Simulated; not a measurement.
# NaH (Fm-3m): how far a G0W0 gap depends on its settings, part 2 of 2

unnamed code, plane waves. Earlier steps stand in the parts before.

**4. From HSE06, 60 empty bands, 80 eV**

input.yaml reads:

```yaml
crystal:
  lattice:
    - [0.0, 2.3975122917, 2.3975122917]
    - [2.3975122917, 0.0, 2.3975122917]
    - [2.3975122917, 2.3975122917, 0.0]
  atoms:
    - { symbol: Na, position: [0.0, 0.0, 0.0] }
    - { symbol: H, position: [0.5, 0.5, 0.5] }
kpoints:
  mp_grid: { grid: [4, 4, 4] }
hamiltonian:
  xc: hse06
scf:
  occupations: { method: fixed }
gw:
  n_empty_bands: 60
  ecut_chi: 80
  qp_bands: [v1, c1]
  qp_kpoints: band_edges
  screening: { model: contour_deformation }
```

Command:

```bash
> dft run input.yaml --threads 4 --pin off --max-ram 3686MiB --backend cpu --events-out ev --progress --plain --runs-dir out
```

Standard output:

```text
Warning: RAYON_NUM_THREADS=4 ignored (pool sized by the plan → 4); use --threads N
Engine: dft, x86_64-unknown-linux-gnu
Pseudopotentials: kind: paw
Pseudopotential: Na, paw, valence charge 9, recommended cutoff 420 eV (normal), Na.paw
Pseudopotential: H, paw, valence charge 1, recommended cutoff 420 eV (normal), H.paw
Functional definition: HSE06
  parameter a = 0.25
  parameter omega = 0.11/bohr
  exchange = pbe_x - a*pbe_x_sr(omega) + a*exact_x_sr(omega)
  correlation = pbe_c
davidson cushion auto → on  (no smearing: the cushion is to keep the highest requested band from converging to the state above it; pin scf.eigensolver.cushion to override)
Crystal: 2 atoms, lattice volume = 27.562 Å³
Basis set: ecut = 420 eV, 537 PW (Γ)
Bands: 9, of which v1, the nominal top of the filled ones, is band 5 counted from 1 (4 counted from 0)
Symmetry: 48 space group operations
Space group: Fm-3m (ITA 225), of the structure as read, at distance tolerance 3.0e-5 Å
k-points: 8 of 64
Non-local potential: Na, projectors of the file, l = 0: 3, l = 1: 2, l = 2: 1
Non-local potential: H, projectors of the file, l = 0: 2, l = 1: 1
PAW form: soft (Blöchl's): semilocal exchange-correlation on the pseudo side does not see the compensation charge
PAW frozen core: Na, regenerated for the run's functional, and the local potential with it (the file was generated under x = pbe(κ = 0.804, μ = 0.2195149727645171), c = pbe(β = 0.06672455060314922))
PAW one-centre angular grid: Na, 110 points (default); XC on 96 Gauss nodes
PAW one-centre angular grid: H, 110 points (default); XC on 64 Gauss nodes
Initial density: superposition of atomic densities (neutral atoms: chi_scale 0, normalization atom), corrected by the library's trained network
Initial wavefunctions: pseudopotential atomic-orbital guess
Functional: x = pbe(κ = 0.804, μ = 0.2195149727645171), c = pbe(β = 0.06672455060314922), warm-up for x = pbe(κ = 0.804, μ = 0.2195149727645171) + 0.25 (exact − pbe) at short range (hse, ω = 0.20786987370883472 Å⁻¹), c = pbe(β = 0.06672455060314922); HSE06 as pw.x's `hse` composes it (authors' and Libxc's form: `xc: wpbeh`)
SCF iter   1: F=—  HF=-1502.679119 eV  |F-HF|=—  |Δ(HF+E_count)|=         —  Δρ=7.22e-4  dr2=1.34e-4  ethr=1.77e-3  ⟨swp⟩=2.0  Hψ=540  notcnv=0
preconditioner: auto → none  [insulator: Δε(μ)=3.791 eV  Ē_g=11.203 eV  n_scr=8 (ndim 8)  ℏωp=10.0 eV  f_vac=0.000]
iter 2 solved again at ethr=1.20e-7 eV; its pass at ethr=1.34e-6 eV (dr2=1.20e-5 eV) is discarded
SCF iter   2: F=-1502.679215 eV  HF=-1502.679183 eV  |F-HF|=3.20e-5  |Δ(HF+E_count)|=   6.35e-5  Δρ=2.55e-4  dr2=1.20e-5  ethr=1.20e-7  ⟨swp⟩=2.0  Hψ=387  notcnv=0
SCF 1 stopped early in 2 iterations: F = -1502.679215 eV  dr2 = 1.20e-5
Initial density: handed on by an earlier stage of this run
Initial wavefunctions: those handed on with the density
Functional: x = pbe(κ = 0.804, μ = 0.2195149727645171) + 0.25 (exact − pbe) at short range (hse, ω = 0.20786987370883472 Å⁻¹), c = pbe(β = 0.06672455060314922); HSE06 as pw.x's `hse` composes it (authors' and Libxc's form: `xc: wpbeh`)
Exchange kernel: α = 0.2500, screened, ω = 0.2079 Å⁻¹, Wigner–Seitz truncation, v(0) = 991.9475 eV·Å³, q-mesh 4×4×4, nearest image of the exchange supercell L = 13.56 Å, pair-density grid 15×15×15, without the augmentation charges, whose exchange is taken in its separable form by FFT convolution over the k-point mesh (sized by the pseudopotential files, 20×20×20 at the most), smooth part of the exact exchange by density-matrix convolution
Frozen-core exchange: fock
SCF iter   1: F=—  HF=-1502.903711 eV  |F-HF|=—  |Δ(HF+E_count)|=         —  Δρ=5.56e-3  dr2=4.28e-3  ethr=1.20e-6  ⟨swp⟩=5.1  Hψ=335  notcnv=0
preconditioner: auto → none  [insulator: Δε(μ)=4.803 eV  Ē_g=12.562 eV  n_scr=8 (ndim 8)  ℏωp=10.0 eV  f_vac=0.000]
SCF iter   2: F=—  HF=-1502.900999 eV  |F-HF|=—  |Δ(HF+E_count)|=   2.71e-3  Δρ=1.00e-3  dr2=2.96e-4  ethr=1.20e-6  ⟨swp⟩=3.8  Hψ=258  notcnv=0
SCF iter   3: F=—  HF=-1502.902261 eV  |F-HF|=—  |Δ(HF+E_count)|=   1.26e-3  Δρ=6.44e-4  dr2=8.16e-5  ethr=1.20e-6  ⟨swp⟩=3.0  Hψ=223  notcnv=0
SCF iter   4: F=—  HF=-1502.902250 eV  |F-HF|=—  |Δ(HF+E_count)|=   1.10e-5  Δρ=1.70e-4  dr2=6.20e-6  ethr=7.72e-7  ⟨swp⟩=3.0  Hψ=193  notcnv=0
SCF iter   5: F=-1502.902261 eV  HF=-1502.902261 eV  |F-HF|=2.98e-8  |Δ(HF+E_count)|=   1.10e-5  Δρ=4.06e-5  dr2=7.74e-7  ethr=4.98e-8  ⟨swp⟩=3.0  Hψ=216  notcnv=0
SCF 2 stopped early in 5 iterations: F = -1502.902261 eV  dr2 = 7.74e-7
hybrid outer 1: dexx = +1.290e-3 eV, tail = 5.71e-6 eV
Exchange kernel: α = 0.2500, screened, ω = 0.2079 Å⁻¹, Wigner–Seitz truncation, v(0) = 991.9475 eV·Å³, q-mesh 4×4×4, nearest image of the exchange supercell L = 13.56 Å, pair-density grid 15×15×15, without the augmentation charges, whose exchange is taken in its separable form by FFT convolution over the k-point mesh (sized by the pseudopotential files, 20×20×20 at the most), smooth part of the exact exchange by density-matrix convolution
Frozen-core exchange: fock
SCF iter   1: F=—  HF=-1502.902200 eV  |F-HF|=—  |Δ(HF+E_count)|=         —  Δρ=6.19e-5  dr2=6.28e-7  ethr=2.86e-7  ⟨swp⟩=2.0  Hψ=176  notcnv=0
preconditioner: auto → none  [insulator: Δε(μ)=4.850 eV  Ē_g=12.585 eV  n_scr=8 (ndim 8)  ℏωp=10.0 eV  f_vac=0.000]
iter 2 solved again at ethr=2.20e-11 eV; its pass at ethr=5.20e-9 eV (dr2=2.20e-9 eV) is discarded
SCF iter   2: F=-1502.902200 eV  HF=-1502.902200 eV  |F-HF|=2.37e-9  |Δ(HF+E_count)|=   2.78e-7  Δρ=6.24e-6  dr2=1.01e-8  ethr=2.20e-11  ⟨swp⟩=2.1  Hψ=422  notcnv=0
SCF 3 converged in 2 iterations: F = -1502.902200 eV  dr2 = 1.01e-8
hybrid outer 2: dexx = +3.318e-8 eV, tail = 3.49e-8 eV, Δε = 2.87e-3 eV (about 3.67e-4 eV left of the loop's levels)
NSCF: frozen V_eff on 8 k-points
Exchange-term sweep: 0 of 8 (spin, k) points
Exchange-term sweep: 1 of 8 (spin, k) points
Exchange-term sweep: 2 of 8 (spin, k) points
Exchange-term sweep: 3 of 8 (spin, k) points
Exchange-term sweep: 4 of 8 (spin, k) points
Exchange-term sweep: 5 of 8 (spin, k) points
Exchange-term sweep: 6 of 8 (spin, k) points
Exchange-term sweep: 7 of 8 (spin, k) points
Exchange-term sweep: 8 of 8 (spin, k) points
G₀W₀ screening: q 1/8
G₀W₀ screening: q 2/8 (q-point 5)
G₀W₀ screening: q 3/8 (q-point 6)
G₀W₀ screening: q 4/8 (q-point 2)
G₀W₀ screening: q 5/8 (q-point 4)
G₀W₀ screening: q 6/8 (q-point 8)
G₀W₀ screening: q 7/8 (q-point 3)
G₀W₀ screening: q 8/8 (q-point 7)
G₀W₀ self-energy: k 1/4
G₀W₀ self-energy: k 2/4
G₀W₀ self-energy: k 3/4
G₀W₀ self-energy: k 4/4
NSCF: frozen V_eff on 1 k-points
hybrid SCF converged: 2 outer / 7 inner (+2 warm-up), last move |dexx| = 3.32e-8 eV, tail = 3.49e-8 eV
Stability not checked: this state was not tested for a lower state beside it, because the functional holds exact exchange (a hybrid, or Hartree-Fock), whose exchange loop this test does not read (fock_operator; see scf.lower_state_search)
Free energy (F): -1502.902200 eV
Frozen-core exchange: fock
Harris-Foulkes:  -1502.902200 eV  (|F-HF|=2.37e-9)
Internal energy: -1502.902200 eV  (E = F + TS)
E sigma→0 (E₀):  -1502.902200 eV
Fermi energy:    0.198669 eV
--- Per-component energies (eV) ---
  E_band       = -254.689613
  E_kinetic    = 134.663726
  E_local      = -1323.282028  (includes V_loc(G=0)·N_el)
  E_nonlocal   = 116.736090
  E_hartree    = 474.975828
  E_xc         = -39.025441
  E_vxc        = -49.695680  (∫ρ·V_xc dr)
  E_exx        = -44.649517  (= α·E_x^exact, valence–valence)
  E_paw        = -228.324110  (= ΣΔE_a)
  E_vpaw       = 6.238509  (= ΣTr[D̂ρ^β])
  E_aug_tail   = -0.000954  (compensation charges beyond the density's cutoff)
  E_ewald      = -593.961883
  E_core_change = -0.033912  (= ΣΔE_core)
  E_smearing   = -0.000000  (= −TS)
  E_closure    = 0.000000  (closes the sum)
  Σ components = -1502.902200   (vs F -1502.902200, Δ=-2.27e-13)
--- Band table (eV; the first three rows and the last of 8) ---
  k-point 0: bands = ["-53.9562", "-24.0856", "-24.0856", "-24.0856", "-3.8148", "12.4009", "17.3187"]
  k-point 1: bands = ["-53.9525", "-24.1348", "-24.0912", "-24.0912", "-2.6530", "8.7778", "13.2670"]
  k-point 2: bands = ["-53.9488", "-24.1829", "-24.0968", "-24.0968", "-0.7651", "5.0483", "12.5239"]
  k-point 7: bands = ["-53.9465", "-24.1433", "-24.1433", "-24.1205", "0.1987", "7.3935", "7.3935"]
  guard bands above this table: 2 of the run's 9 bands. The solve was not asked for them (output.publish_guard_bands: true or output.eigenvalues: true publishes all)
--- G₀W₀: contour deformation, 6 samples at zero and on the imaginary axis and 2 off it, 64 q-points, 60 empty bands' worth ---
  eigenvalues of the whole cell's RPA ε∞ on this k-mesh (on a slab, of 1 + 4πα/V) = 2.4923, 2.4923, 2.4923; static W/v taken at q = 0 is 0.401237
  bands read: the sum over 65 bands ends inside a degenerate multiplet in 1 slot, whose members it reads at an even weight; the widest, k=6: bands 65 to 66 (counted from 1) at 1/2 each
  gw.qp_kpoints: band_edges: 4 of 8 stored k-points solved, in 1 pass; an edge of the gap read off the rows below is read off those points alone
    valence top: of the k-points left out ik 5 came nearest to being solved in a further pass, in band 5 (counted from 1, as in the quasiparticle table): it holds the edge there only if its correction is more favourable than any solved in that band by at least 1.296 eV; those differ by 0.024 eV
    conduction bottom: of the k-points left out ik 5 came nearest to being solved in a further pass, in band 6 (counted from 1, as in the quasiparticle table): it holds the edge there only if its correction is more favourable than any solved in that band by at least 2.225 eV; those differ by 0.032 eV
    ik  band        ε_KS         Σx   Σc(E_QP)       V_xc       Z   E_QP_lin       E_QP  E_QP is
     2     5     -0.7651   -14.5635     2.1419   -11.2911  0.7776    -1.9180    -1.8956  root
     2     6      5.0483    -3.4422    -3.0301    -7.0867  0.8384     5.6667     5.6627  root
     4     5     -0.4848   -14.2611     2.0213   -11.1266  0.7810    -1.6184    -1.5979  root
     4     6      6.3922    -3.7060    -3.1401    -7.4671  0.8296     7.0178     7.0132  root
     6     5      0.0077   -14.2361     1.9510   -11.1763  0.7836    -1.1202    -1.1010  root
     6     6      5.9140    -3.8549    -3.0473    -7.5101  0.8327     6.5263     6.5219  root
     7     5      0.1987   -14.4331     1.9200   -11.4068  0.7854    -0.9260    -0.9076  root
     7     6      7.3935    -3.2951    -3.2972    -7.1812  0.8235     7.9872     7.9824  root
```

It took 25 s on 4 threads of an x86-64 CPU, shared host; peak memory 0.41 GiB.

With 60 empty bands and 80 eV for the screening, the 4×4×4 mesh shows 4.85 eV for HSE06 and 6.57 eV for the quasiparticles (+1.72 eV). The renormalisation factors Z of the two edge bands lie between 0.78 and 0.84.

**5. Results**

The summary covers parts 1 to 2.

| start | potentials | frequencies | empty bands | cutoff (eV) | mesh | Kohn-Sham gap (eV) | G0W0 gap (eV) |
| --- | --- | --- | --- | --- | --- | --- | --- |
| PBE | PAW | pole | 60 | 80 | 4×4×4 | 3.80 | 5.88 |
| HSE06 | PAW | full | 60 | 80 | 4×4×4 | 4.85 | 6.57 |

Gaps are those on each run's own mesh. Runs that failed or were set aside have no row.

What this shows: Over the runs in the table the G0W0 gap on the mesh spans 5.88 to 6.57 eV, and the shift from the starting levels +1.72 to +2.07 eV; where more than one setting differs between two runs, no single one explains their difference. The G0W0 figures hold for the stated bands, cutoff and mesh and aren't extrapolated.
